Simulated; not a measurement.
# LuBi2ClO4 (element-swapped structure): how the settings move a relaxation, part 3 of 3

Question: which choices in the input matter for LuBi2ClO4 (element-swapped structure)?

Reference level DFT PBE, plane waves, PAW, scalar-relativistic, no spin polarisation.

**6. Changing settings: mp_grid.shift [0.5, 0.5, 0.5], f_tol 0.005, max_displacement 0.05**

Contents of input.yaml:

```yaml
crystal:
  lattice:
    - [3.856981, 0.0, 0.0]
    - [0.0, 3.856981, 0.0]
    - [0.0, 0.0, 9.158421]
  atoms:
    - { symbol: Lu, position: [0.0, 0.0, 0.0] }
    - { symbol: Bi, position: [0.5, 0.5, 0.7293] }
    - { symbol: Bi, position: [0.5, 0.5, 0.2707] }
    - { symbol: O, position: [0.5, 0.0, 0.854] }
    - { symbol: O, position: [0.0, 0.5, 0.854] }
    - { symbol: O, position: [0.5, 0.0, 0.146] }
    - { symbol: O, position: [0.0, 0.5, 0.146] }
    - { symbol: Cl, position: [0.0, 0.0, 0.5] }
  symmetry: { tolerance: 0.0003 }
kpoints:
  mp_grid: { grid: [5, 5, 2], shift: [0.5, 0.5, 0.5] }
magnetization:
  spin_polarized: false
scf:
  occupations: { method: fermi_dirac }
hamiltonian:
  pseudopotentials: { kind: paw }
  xc: pbe
basis:
  ecutwfc: 420
output:
  forces: true
  stress: true
  eigenvalues: true
relax:
  max_steps: 40
  cell: {}
  f_tol: 0.005
  max_displacement: 0.05
```

Run with:

```sh
dft run input.yaml --threads 1 --pin off --max-ram 2560MiB --backend cpu --events-out ev --progress --plain --runs-dir out
```

Output:

```text
Warning: RAYON_NUM_THREADS=1 ignored (pool sized by the plan → 1); use --threads N
Engine: dft, aarch64-unknown-linux-gnu
Pseudopotentials: kind: paw
Pseudopotential: Lu, paw, valence charge 25, recommended cutoff 420 eV (normal), Lu.paw
Pseudopotential: Bi, paw, valence charge 15, recommended cutoff 420 eV (normal), Bi.paw
Pseudopotential: O, paw, valence charge 6, recommended cutoff 420 eV (normal), O.paw
Pseudopotential: Cl, paw, valence charge 7, recommended cutoff 420 eV (normal), Cl.paw
Functional definition: PBE
  parameter kappa = 0.804
  parameter beta = 0.06672455060314922
  exchange = pbe_x(kappa = kappa, mu = beta*pi^2/3)
  correlation = pbe_c(beta = beta)
Crystal: 8 atoms, lattice volume = 136.243 Å³
Basis set: ecut = 420 eV, 2679 PW (Γ), exchange–correlation on 54×54×128 points (8 copies of the dense FFT grid, shifted against one another)
Bands: 52, of which v1, the nominal top of the filled ones, is band 43 counted from 1 (42 counted from 0)
Symmetry: 16 space group operations
Space group: P4/mmm (ITA 123), of the structure as read, at distance tolerance 1.5e-3 Å
k-points: 6 of 50
Non-local potential: Lu, projectors of the file, l = 0: 3, l = 1: 2, l = 2: 2, l = 3: 3
Non-local potential: Bi, projectors of the file, l = 0: 2, l = 1: 2, l = 2: 2, l = 3: 2
Non-local potential: O, projectors of the file, l = 0: 2, l = 1: 2, l = 2: 1
Non-local potential: Cl, projectors of the file, l = 0: 2, l = 1: 2, l = 2: 2
PAW form: soft (Blöchl's): semilocal exchange-correlation on the pseudo side does not see the compensation charge
PAW one-centre angular grid: Lu, 590 points (default); XC on 64 Gauss nodes
PAW one-centre angular grid: Bi, 590 points (default); XC on 64 Gauss nodes
PAW one-centre angular grid: O, 110 points (default); XC on 64 Gauss nodes
PAW one-centre angular grid: Cl, 110 points (default); XC on 64 Gauss nodes
Initial density: superposition of atomic densities (neutral atoms: chi_scale 0, normalization atom), corrected by the library's trained network
Initial wavefunctions: pseudopotential atomic-orbital guess
Functional: x = pbe(κ = 0.804, μ = 0.2195149727645171), c = pbe(β = 0.06672455060314922)
SCF iter   1: F=—  HF=-42880.780505 eV  |F-HF|=—  |Δ(HF+E_count)|=         —  Δρ=1.17e-3  dr2=1.35e-3  ethr=1.77e-3  ⟨swp⟩=9.3  Hψ=1408  notcnv=0  defer=1
preconditioner: auto → Resta (q_TF=auto, 2.527 Å⁻¹)  ε∞=4.3  [insulator: Δε(μ)=2.241 eV  Ē_g=16.105 eV  σ=0.100 eV  W_gap=1.00  n_scr=38 (ndim 8)  ℏωp=29.2 eV  f_vac=0.033  D(μ)=0.00/eV (n_scr^D=0)  ε∞_Penn≈4.3]
SCF iter   2: F=—  HF=-42880.779791 eV  |F-HF|=—  |Δ(HF+E_count)|=   7.14e-4  Δρ=6.32e-4  dr2=4.05e-4  ethr=1.57e-6  ⟨swp⟩=3.8  Hψ=979  notcnv=0  defer=2
SCF iter   3: F=—  HF=-42880.780137 eV  |F-HF|=—  |Δ(HF+E_count)|=   3.46e-4  Δρ=2.57e-4  dr2=9.29e-5  ethr=4.71e-7  ⟨swp⟩=2.0  Hψ=507  notcnv=0  defer=2
SCF iter   4: F=—  HF=-42880.780222 eV  |F-HF|=—  |Δ(HF+E_count)|=   8.52e-5  Δρ=1.18e-4  dr2=2.60e-5  ethr=1.08e-7  ⟨swp⟩=2.0  Hψ=517  notcnv=0  defer=2
SCF iter   5: F=—  HF=-42880.780222 eV  |F-HF|=—  |Δ(HF+E_count)|=   3.15e-7  Δρ=6.00e-5  dr2=3.35e-6  ethr=3.02e-8  ⟨swp⟩=2.0  Hψ=494  notcnv=0  defer=2
SCF iter   6: F=—  HF=-42880.780225 eV  |F-HF|=—  |Δ(HF+E_count)|=   3.06e-6  Δρ=1.90e-5  dr2=3.46e-7  ethr=3.90e-9  ⟨swp⟩=3.2  Hψ=709  notcnv=0  defer=2
SCF iter   7: F=-42880.780225 eV  HF=-42880.780225 eV  |F-HF|=3.13e-8  |Δ(HF+E_count)|=   3.32e-7  Δρ=7.86e-6  dr2=5.83e-8  ethr=1.16e-10  ⟨swp⟩=13.5  Hψ=2198  notcnv=0
SCF 1 converged in 7 iterations: F = -42880.780225 eV  dr2 = 5.83e-8
relax step   1: F+E_penalty+E_count = -42880.78022456 eV  Δ(F+E_penalty+E_count) = +0.000e0 eV  max|allowed force component| = 1.785e-1 eV/Å  Δτ_max = 0.0000 Å  P = +0.889 GPa  Ω = 136.243 Å³  (7 SCF iters, dr2 threshold 1.00e-7 eV, accepted)
Crystal: 8 atoms, lattice volume = 136.266 Å³
Initial density: handed on by an earlier stage of this run
Initial wavefunctions: those handed on with the density
iter 1 solved again at ethr=1.60e-5 eV; its pass at ethr=3.10e-3 eV (dr2=1.38e-2 eV) is discarded
SCF iter   1: F=—  HF=-42880.790072 eV  |F-HF|=—  |Δ(HF+E_count)|=         —  Δρ=4.54e-3  dr2=1.44e-2  ethr=1.60e-5  ⟨swp⟩=2.2  Hψ=1740  notcnv=0
preconditioner: auto → Resta (q_TF=auto, 2.527 Å⁻¹)  ε∞=4.3  [insulator: Δε(μ)=2.214 eV  Ē_g=16.094 eV  σ=0.100 eV  W_gap=1.00  n_scr=38 (ndim 8)  ℏωp=29.2 eV  f_vac=0.026  D(μ)=0.00/eV (n_scr^D=0)  ε∞_Penn≈4.3]
SCF iter   2: F=—  HF=-42880.788545 eV  |F-HF|=—  |Δ(HF+E_count)|=   1.53e-3  Δρ=2.55e-3  dr2=5.04e-3  ethr=1.60e-5  ⟨swp⟩=1.0  Hψ=312  notcnv=0
SCF iter   3: F=—  HF=-42880.788595 eV  |F-HF|=—  |Δ(HF+E_count)|=   5.09e-5  Δρ=6.20e-4  dr2=7.62e-4  ethr=5.86e-6  ⟨swp⟩=2.0  Hψ=542  notcnv=0
SCF iter   4: F=—  HF=-42880.788569 eV  |F-HF|=—  |Δ(HF+E_count)|=   2.64e-5  Δρ=3.43e-4  dr2=1.52e-4  ethr=8.86e-7  ⟨swp⟩=2.3  Hψ=614  notcnv=0
SCF iter   5: F=—  HF=-42880.788580 eV  |F-HF|=—  |Δ(HF+E_count)|=   1.14e-5  Δρ=1.82e-4  dr2=5.30e-5  ethr=1.77e-7  ⟨swp⟩=3.0  Hψ=753  notcnv=0
SCF iter   6: F=—  HF=-42880.788566 eV  |F-HF|=—  |Δ(HF+E_count)|=   1.42e-5  Δρ=1.02e-4  dr2=1.39e-5  ethr=6.16e-8  ⟨swp⟩=2.7  Hψ=605  notcnv=0
SCF iter   7: F=—  HF=-42880.788565 eV  |F-HF|=—  |Δ(HF+E_count)|=   1.43e-6  Δρ=3.38e-5  dr2=1.75e-6  ethr=1.62e-8  ⟨swp⟩=2.0  Hψ=550  notcnv=0
SCF iter   8: F=-42880.788566 eV  HF=-42880.788566 eV  |F-HF|=1.52e-7  |Δ(HF+E_count)|=   1.34e-6  Δρ=9.20e-6  dr2=1.24e-7  ethr=9.30e-10  ⟨swp⟩=11.3  Hψ=2055  notcnv=0
SCF 2 converged in 8 iterations: F = -42880.788566 eV  dr2 = 1.24e-7
relax step   2: F+E_penalty+E_count = -42880.78856636 eV  Δ(F+E_penalty+E_count) = -8.342e-3 eV  max|allowed force component| = 1.249e-1 eV/Å  Δτ_max = 0.0487 Å  P = -0.577 GPa  Ω = 136.266 Å³  energy of the carried Pulay correction = -5.410e-5 eV  (8 SCF iters, dr2 threshold 8.00e-7 eV, accepted)
Crystal: 8 atoms, lattice volume = 136.121 Å³
Basis set: ecut = 420 eV, 2687 PW (Γ), exchange–correlation on 54×54×128 points (8 copies of the dense FFT grid, shifted against one another)
iter 1 solved again at ethr=2.08e-6 eV; its pass at ethr=3.10e-3 eV (dr2=1.79e-3 eV) is discarded
SCF iter   1: F=—  HF=-42880.795446 eV  |F-HF|=—  |Δ(HF+E_count)|=         —  Δρ=1.62e-3  dr2=1.78e-3  ethr=2.08e-6  ⟨swp⟩=3.0  Hψ=2048  notcnv=0
preconditioner: auto → Resta (q_TF=auto, 2.527 Å⁻¹)  ε∞=4.3  [insulator: Δε(μ)=2.164 eV  Ē_g=16.116 eV  σ=0.100 eV  W_gap=1.00  n_scr=38 (ndim 8)  ℏωp=29.2 eV  f_vac=0.026  D(μ)=0.00/eV (n_scr^D=0)  ε∞_Penn≈4.3]
SCF iter   2: F=—  HF=-42880.795217 eV  |F-HF|=—  |Δ(HF+E_count)|=   2.29e-4  Δρ=8.15e-4  dr2=4.58e-4  ethr=2.07e-6  ⟨swp⟩=2.8  Hψ=524  notcnv=0
SCF iter   3: F=—  HF=-42880.795305 eV  |F-HF|=—  |Δ(HF+E_count)|=   8.72e-5  Δρ=2.09e-4  dr2=5.61e-5  ethr=5.33e-7  ⟨swp⟩=2.0  Hψ=551  notcnv=0
SCF iter   4: F=—  HF=-42880.795294 eV  |F-HF|=—  |Δ(HF+E_count)|=   1.08e-5  Δρ=1.08e-4  dr2=1.61e-5  ethr=6.52e-8  ⟨swp⟩=3.0  Hψ=736  notcnv=0
SCF iter   5: F=—  HF=-42880.795290 eV  |F-HF|=—  |Δ(HF+E_count)|=   4.33e-6  Δρ=5.33e-5  dr2=5.26e-6  ethr=1.87e-8  ⟨swp⟩=3.0  Hψ=693  notcnv=0
SCF iter   6: F=-42880.795291 eV  HF=-42880.795290 eV  |F-HF|=3.30e-7  |Δ(HF+E_count)|=   6.84e-7  Δρ=2.02e-5  dr2=6.32e-7  ethr=9.30e-10  ⟨swp⟩=9.2  Hψ=2255  notcnv=0
SCF 3 converged in 6 iterations: F = -42880.795291 eV  dr2 = 6.32e-7
relax step   3: F+E_penalty+E_count = -42880.79529067 eV  Δ(F+E_penalty+E_count) = -6.724e-3 eV  max|allowed force component| = 5.648e-2 eV/Å  Δτ_max = 0.0148 Å  P = -0.148 GPa  Ω = 136.121 Å³  energy of the carried Pulay correction = +2.968e-4 eV  (6 SCF iters, dr2 threshold 8.00e-7 eV, accepted)
[... 10 lines left out ...]
relax step   4: F+E_penalty+E_count = -42880.79627962 eV  Δ(F+E_penalty+E_count) = -9.889e-4 eV  max|allowed force component| = 7.630e-3 eV/Å  Δτ_max = 0.0018 Å  P = -0.041 GPa  Ω = 135.941 Å³  energy of the carried Pulay correction = +7.359e-4 eV  (6 SCF iters, dr2 threshold 1.99e-7 eV, accepted)
[... 11 lines left out ...]
relax step   5: F+E_penalty+E_count = -42880.79650823 eV  Δ(F+E_penalty+E_count) = -2.286e-4 eV  max|allowed force component| = 2.698e-4 eV/Å  Δτ_max = 0.0012 Å  P = -0.010 GPa  Ω = 135.856 Å³  energy of the carried Pulay correction = +9.436e-4 eV  (7 SCF iters, dr2 threshold 3.64e-9 eV, accepted)
[... 10 lines left out ...]
relax step   6: F+E_penalty+E_count = -42880.79583143 eV  Δ(F+E_penalty+E_count) = +6.768e-4 eV  max|allowed force component| = 3.740e-4 eV/Å  Δτ_max = 0.0000 Å  P = -0.023 GPa  Ω = 135.856 Å³  stress off target by 6.52e-2 GPa  SCF on the basis re-selected at this cell (its energy is not comparable with the rows above)  (6 SCF iters)
[... 11 lines left out ...]
relax step   7: F+E_penalty+E_count = -42880.79607918 eV  Δ(F+E_penalty+E_count) = -2.478e-4 eV  max|allowed force component| = 7.009e-4 eV/Å  Δτ_max = 0.0015 Å  P = -0.002 GPa  Ω = 135.764 Å³  energy of the carried Pulay correction = +2.227e-4 eV  (6 SCF iters, dr2 threshold 1.06e-8 eV, accepted)
iter 1 solved again at ethr=5.63e-8 eV; its pass at ethr=3.10e-3 eV (dr2=4.85e-5 eV) is discarded
SCF iter   1: F=—  HF=-42880.795516 eV  |F-HF|=—  |Δ(HF+E_count)|=         —  Δρ=9.99e-6  dr2=2.58e-8  ethr=5.63e-8  ⟨swp⟩=5.8  Hψ=2870  notcnv=0
preconditioner: auto → Resta (q_TF=auto, 2.528 Å⁻¹)  ε∞=4.3  [insulator: Δε(μ)=2.167 eV  Ē_g=16.111 eV  σ=0.100 eV  W_gap=1.00  n_scr=38 (ndim 8)  ℏωp=29.2 eV  f_vac=0.024  D(μ)=0.00/eV (n_scr^D=0)  ε∞_Penn≈4.3]
SCF iter   2: F=—  HF=-42880.795620 eV  |F-HF|=—  |Δ(HF+E_count)|=   1.04e-4  Δρ=5.10e-6  dr2=9.29e-9  ethr=3.00e-11  ⟨swp⟩=4.0  Hψ=1000  notcnv=0
SCF iter   3: F=—  HF=-42880.795621 eV  |F-HF|=—  |Δ(HF+E_count)|=   1.43e-8  Δρ=2.15e-6  dr2=1.85e-9  ethr=1.08e-11  ⟨swp⟩=2.0  Hψ=443  notcnv=0
SCF iter   4: F=—  HF=-42880.795621 eV  |F-HF|=—  |Δ(HF+E_count)|=   3.46e-9  Δρ=3.56e-7  dr2=1.64e-10  ethr=2.15e-12  ⟨swp⟩=2.2  Hψ=571  notcnv=0
SCF iter   5: F=—  HF=-42880.795621 eV  |F-HF|=—  |Δ(HF+E_count)|=  1.89e-10  Δρ=2.72e-7  dr2=8.67e-11  ethr=1.00e-12  ⟨swp⟩=9.3  Hψ=2043  notcnv=0
SCF iter   6: F=-42880.795621 eV  HF=-42880.795621 eV  |F-HF|=1.46e-11  |Δ(HF+E_count)|=  5.09e-11  Δρ=9.62e-8  dr2=1.63e-11  ethr=1.00e-12  ⟨swp⟩=6.2  Hψ=1513  notcnv=0
SCF 8 converged in 6 iterations: F = -42880.795621 eV  dr2 = 1.63e-11
relax step   8: F+E_penalty+E_count = -42880.79562052 eV  Δ(F+E_penalty+E_count) = +4.587e-4 eV  max|allowed force component| = 6.180e-4 eV/Å  Δτ_max = 0.0000 Å  P = -0.003 GPa  Ω = 135.764 Å³  stress off target by 8.57e-3 GPa  SCF on the basis re-selected at this cell (its energy is not comparable with the rows above)  (6 SCF iters)
basis re-selected at this cell: Δ(F+E_penalty+E_count) = +4.587e-4 eV, ΔP = -0.001 GPa vs the last step (what re-selecting the basis moved, of the pressure what is left beyond the Pulay correction that the steps carried, after the strain that the cell walked since its last selection, with what the two solves' SCF thresholds leave and, on support functions, any second-order correction that the steps lacked; it is no measure of the basis error at this ecutwfc). This SCF's stress stands 8.57e-3 GPa from its target on what of the cell is left free (relax.cell.stress_tol is 5.00e-2 GPa) and its largest allowed force component is 6.18e-4 eV/Å (relax.f_tol is 5.00e-3 eV/Å): within both
SCF converged after 6 iterations
Free energy (F): -42880.795621 eV
Harris-Foulkes:  -42880.795621 eV  (|F-HF|=1.46e-11)
Internal energy: -42880.795612 eV  (E = F + TS)
E sigma→0 (E₀):  -42880.795616 eV
Entropy (-TS):   -0.000009 eV (-0.001 meV/atom)
Fermi energy:    10.368897 eV
--- Per-component energies (eV) ---
  E_band       = -199.646173
  E_kinetic    = 1881.859274
  E_local      = -14722.468695  (includes V_loc(G=0)·N_el)
  E_nonlocal   = 1926.441006
  E_hartree    = 6061.387519
  E_xc         = -925.133212
  E_vxc        = -1047.911514  (∫ρ·V_xc dr)
  E_paw        = -29992.977304  (= ΣΔE_a)
  E_vpaw       = -360.350429  (= ΣTr[D̂ρ^β])
  E_aug_tail   = 0.009120  (compensation charges beyond the density's cutoff)
  E_ewald      = -7109.913319
  E_smearing   = -0.000009  (= −TS)
  E_closure    = -0.000000  (closes the sum)
  Σ components = -42880.795621   (vs F -42880.795621, Δ=0.00e0)
--- Forces (eV/Å), atoms counted from 1 ---
  atom   1  Lu     0.00000000     0.00000000     0.00000000
  atom   2  Bi    -0.00000000     0.00000000     0.00061799
  atom   3  Bi     0.00000000    -0.00000000    -0.00061799
  atom   4  O      0.00000000     0.00000000    -0.00044492
  atom   5  O     -0.00000000    -0.00000000    -0.00044492
  atom   6  O     -0.00000000    -0.00000000     0.00044492
  atom   7  O      0.00000000     0.00000000     0.00044492
  atom   8  Cl     0.00000000    -0.00000000     0.00000000
  max |Σ_I F_I| component: 7.89e-31 eV/Å
--- Stress (GPa, compression-positive) ---
       -0.000907       0.000000       0.000000
        0.000000      -0.000907      -0.000000
        0.000000      -0.000000      -0.008568
  P = ⅓ Tr σ = -0.0035 GPa (-0.035 kbar)
--- Band table (eV; the first three rows and the last of 6) ---
  k-point 0: bands = ["-44.4791", "-15.3230", "-15.2134", "-15.2124", "-12.9198", "-12.9183", "-12.7786", "-12.7707", "-12.7575", "-12.7565", "-12.7540", "-12.7474", "-12.6874", "-12.6871", "-8.7891", "-8.2452", "-6.8081", "-6.5160", "-4.6370", "0.5551", "0.8882", "4.8625", "4.9570", "5.2024", "5.3136", "6.4647", "6.5841", "6.7510", "6.7735", "6.8078", "6.8220", "6.8924", "6.9581", "6.9744", "7.3059", "7.4881", "7.5363", "7.8374", "7.9684", "8.3010", "8.5779", "8.5798", "8.9376", "11.5094", "12.8394", "14.4483", "14.5490", "14.9103", "15.0702", "15.1708", "15.8509", "17.3014"]
  k-point 1: bands = ["-44.4776", "-15.3423", "-15.2861", "-15.2075", "-12.8848", "-12.8832", "-12.8162", "-12.8056", "-12.7562", "-12.7526", "-12.7417", "-12.7307", "-12.6968", "-12.6962", "-8.2772", "-7.9739", "-7.0058", "-6.8179", "-4.5166", "0.2385", "0.4697", "4.6800", "5.0477", "5.4643", "5.7718", "6.2585", "6.3859", "6.7137", "6.7645", "6.7852", "6.8228", "6.8562", "6.9298", "6.9833", "7.0656", "7.3006", "7.4025", "7.5212", "7.8832", "8.1066", "8.2977", "8.4629", "8.9314", "12.8354", "13.2568", "13.6412", "14.4685", "14.7919", "15.0232", "15.5696", "16.0869", "17.4540"]
  k-point 2: bands = ["-44.4767", "-15.4187", "-15.2629", "-15.2042", "-12.8730", "-12.8546", "-12.8404", "-12.8333", "-12.7554", "-12.7515", "-12.7261", "-12.7156", "-12.7026", "-12.7018", "-7.6966", "-7.5526", "-7.5485", "-7.1092", "-4.4382", "-0.0080", "0.2396", "4.9759", "5.0213", "5.6469", "5.8202", "6.2184", "6.3302", "6.6167", "6.6814", "6.7705", "6.8039", "6.8090", "6.9113", "6.9297", "7.0329", "7.0572", "7.3267", "7.5926", "7.8643", "7.9949", "8.0072", "8.3482", "8.8690", "12.7210", "13.8989", "14.1490", "14.4420", "14.7842", "15.1211", "15.5777", "16.1750", "17.7241"]
  k-point 5: bands = ["-44.4743", "-15.4087", "-15.4087", "-15.2010", "-12.8668", "-12.8668", "-12.8485", "-12.8485", "-12.7296", "-12.7208", "-12.7175", "-12.7163", "-12.6927", "-12.6925", "-7.2906", "-7.2906", "-7.1564", "-7.1564", "-4.3160", "-1.1024", "-0.9442", "4.9861", "5.5282", "5.5282", "5.9271", "6.1350", "6.2219", "6.2219", "6.5923", "6.7039", "6.9029", "6.9029", "6.9248", "6.9579", "6.9579", "7.2060", "7.2918", "7.2918", "7.3823", "8.3850", "8.4275", "8.5728", "9.3422", "12.9811", "12.9811", "13.6523", "14.1022", "14.1022", "15.1813", "15.7658", "16.7079", "17.6974"]
--- Relaxed structure (6 steps of the walk, 6 accepted, 2 SCFs on fresh bases) ---
  F+E_penalty+E_count = -42880.79562052 eV   max|allowed force component| = 6.180e-4 eV/Å   (the final SCF, on the basis selected at the relaxed cell)
  cell:  # Å, volume = 135.7636 Å³
    - [3.8694641448625604, 1.2270672826566104e-33, 2.05827002835323e-33]
    - [1.2270672826566104e-33, 3.8694641448625604, -3.067668206641526e-34]
    - [4.8873726500962326e-33, -7.2841937579516446e-34, 9.067377732165022]
  atoms:
    - { symbol: Lu, position: [5.161522223111272e-34, -8.064229645610835e-36, 9.544636587097686e-20] }
    - { symbol: Bi, position: [0.49999999999999994, 0.49999999999999994, 0.7251013757362902] }
    - { symbol: Bi, position: [0.49999999999999994, 0.49999999999999994, 0.2748986242637096] }
    - { symbol: O, position: [0.49999999999999994, -6.455040963493445e-36, 0.8504767982661084] }
    - { symbol: O, position: [1.225501565357296e-34, 0.49999999999999994, 0.8504767982661084] }
    - { symbol: O, position: [0.49999999999999994, -6.455040963493472e-36, 0.14952320173389141] }
    - { symbol: O, position: [4.627228912766588e-34, 0.49999999999999994, 0.14952320173389141] }
    - { symbol: Cl, position: [-1.4449459097267667e-33, 4.66298993113551e-36, 0.49999999999999994] }
```

It took 34 s on 1 thread of Arm Neoverse V1, shared host; peak memory 0.42 GiB.

Changing the k-point mesh, convergence setting and walk settings moves the energy by -0.5 meV/atom, and the gap on the mesh goes from 1.53 to 2.17 eV and the final volume goes from 135.89 to 135.76 Å³. A gap read on a mesh depends on which points the mesh holds, and a coarse mesh shifts the density too.

**7. Comparison**

What follows sums up all 3 parts.

```tsv
run	ending	energy change	pressure (GPa)	gap (eV)	force (eV/Å)	cycles	time
reference	converged	0	0.0	1.53	0.00	45	61 s
1: mixing.algorithm msr1, mixing.beta 0.05, mixing.ndim 16	converged	0.0 meV/atom	0.0	1.53	0.00	57	63 s
2: occupations.method cold, occupations.width 0.01, eigensolver.kind davidson	converged	0.0 meV/atom (σ→0)	0.0	1.53	0.00	47	60 s
3: mp_grid.grid [2, 2, 1], preconditioner local_kerker	converged	+35.2 meV/atom	0.0	1.39	0.00	45	16 s
4: mp_grid.shift [0.5, 0.5, 0.5], f_tol 0.005, max_displacement 0.05	converged	-0.5 meV/atom	0.0	2.17	0.00	52	34 s
```

Times don't compare one to one where runs were asked for different outputs or read a saved state (see the inputs); cycles may leave out searches for a lower state.

**Reading.** The gap of the reference lacks spin-orbit coupling, though the cell holds Lu and Bi.

Caveats on the reference run: spin-orbit coupling, which can shrink the gap with elements this heavy, is left out.

The gaps are Kohn-Sham values of a semilocal functional, not quasiparticle or optical gaps. Such gaps usually fall short of the measured ones; spin-orbit coupling, left out here, narrows gaps with Bi, so the two errors partly cancel.
